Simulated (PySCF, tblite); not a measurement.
# C₄H₁₁GeP: geometry, infrared bands and NMR shifts

Wanted: the infrared bands and NMR shifts of C₄H₁₁GeP (`C=CC[CH2][GeH2][PH2]`), by calculation.

The runs use tblite 0.8.0 and PySCF 2.14.0, with density-fitted response routines of our own; the level of theory stands in each step. All values are computed, except where a source is named. Atoms are numbered from 0 throughout.

## (1) The starting structure

17 atoms, charge 0, multiplicity 1; geometry from: force field or distance geometry start.

Bonds of the start (Å): C0–C1 1.34, C1–C2 1.48, C2–C3 1.50, C3–Ge4 1.94, Ge4–P5 2.28, C0–H6 1.09, C0–H7 1.09, C1–H8 1.12, C2–H9 1.14, C2–H10 1.10, C3–H11 1.11, C3–H12 1.12, Ge4–H13 1.52, Ge4–H14 1.58, P5–H15 1.45, P5–H16 1.45.

## (2) Geometry optimisation with GFN2-xTB

Job settings and geometry (Å):

```
{"job": {"kind": "relax", "xc": "GFN2-xTB", "basis": "xTB"}, "charge": 0, "multiplicity": 1}
C     -2.349100    -0.884600     0.841300
C     -1.300900    -0.057100     0.817300
C     -1.124700     0.899100    -0.303800
C      0.164000     0.618700    -1.015900
Ge     1.734100     0.768000     0.115600
P      2.576100    -1.334900     0.381200
H     -3.075200    -0.826200     0.029800
H     -2.508600    -1.592700     1.650400
H     -0.554200    -0.110500     1.646900
H     -1.951100     0.611500    -1.027000
H     -1.267200     1.943500    -0.000400
H      0.268000     1.341000    -1.846200
H      0.112900    -0.430900    -1.408700
H      1.465900     1.361700     1.491100
H      2.793600     1.600200    -0.705000
H      3.529800    -1.620400    -0.674100
H      1.479700    -2.274500     0.296500
```

Command:

```console
> OMP_NUM_THREADS=1 python probes_run.py task.json out
```

The driver reads the jobs from task.json and runs them one after another.

**Question.** This job is followed by: GFN2-xTB harmonic vibrations, gas phase; GIAO PBE0/pcSseg-1 NMR shielding, non-relativistic, gas phase. What will the session give for the following? strongest single infrared mode (GFN2-xTB); zero-point energy (GFN2-xTB); 13C shifts against TMS (PBE0/pcSseg-1); 1H shifts against TMS (PBE0/pcSseg-1, means over atoms taken as alike); 73Ge shifts against GeMe4 (PBE0/pcSseg-1); 31P shifts against H3PO4 (PBE0/pcSseg-1).

As calculated:

```
                                                              quantity                                         value
                             strongest single infrared mode (GFN2-xTB)                         1937 cm⁻¹, 507 km/mol
                                          zero-point energy (GFN2-xTB)                                 80.5 kcal/mol
                                13C shifts against TMS (PBE0/pcSseg-1)                  149.3, 121.0, 37.9, 23.6 ppm
1H shifts against TMS (PBE0/pcSseg-1, means over atoms taken as alike)  6.27, 5.43, 5.27, 4.09, 2.40, 1.29, 1.25 ppm
                             73Ge shifts against GeMe4 (PBE0/pcSseg-1)                                      -162 ppm
                              31P shifts against H3PO4 (PBE0/pcSseg-1)                                    -291.3 ppm
```

What this shows: Over 122 steps the energy fell by 0.969 eV; of the close pairs, P5–H15 changed most, 1.451 to 1.388 Å. No mode is imaginary among the 45: a minimum at this level. The strongest single mode, at 1937 cm⁻¹, moves mainly H13 and H14. Unscaled tight-binding wavenumbers are off by several per cent, some by more. Its intensities can rank the bands wrongly. C1 (alkene CH) lies farthest downfield among carbon, at 149.3 ppm; the olefinic region. The most deshielded hydrogen is H8 (hydrogen on an alkene CH), at 6.27 ppm: olefinic region. Spin-orbit coupling is left out, which matters for shieldings and couplings at and beside the heavy atoms.

Wall times with 17 atoms in the input: PBE0/pcSseg-1 NMR shielding in PySCF, 31 s, on one thread of Arm Neoverse V2. The hosts were shared, so the times are rough.
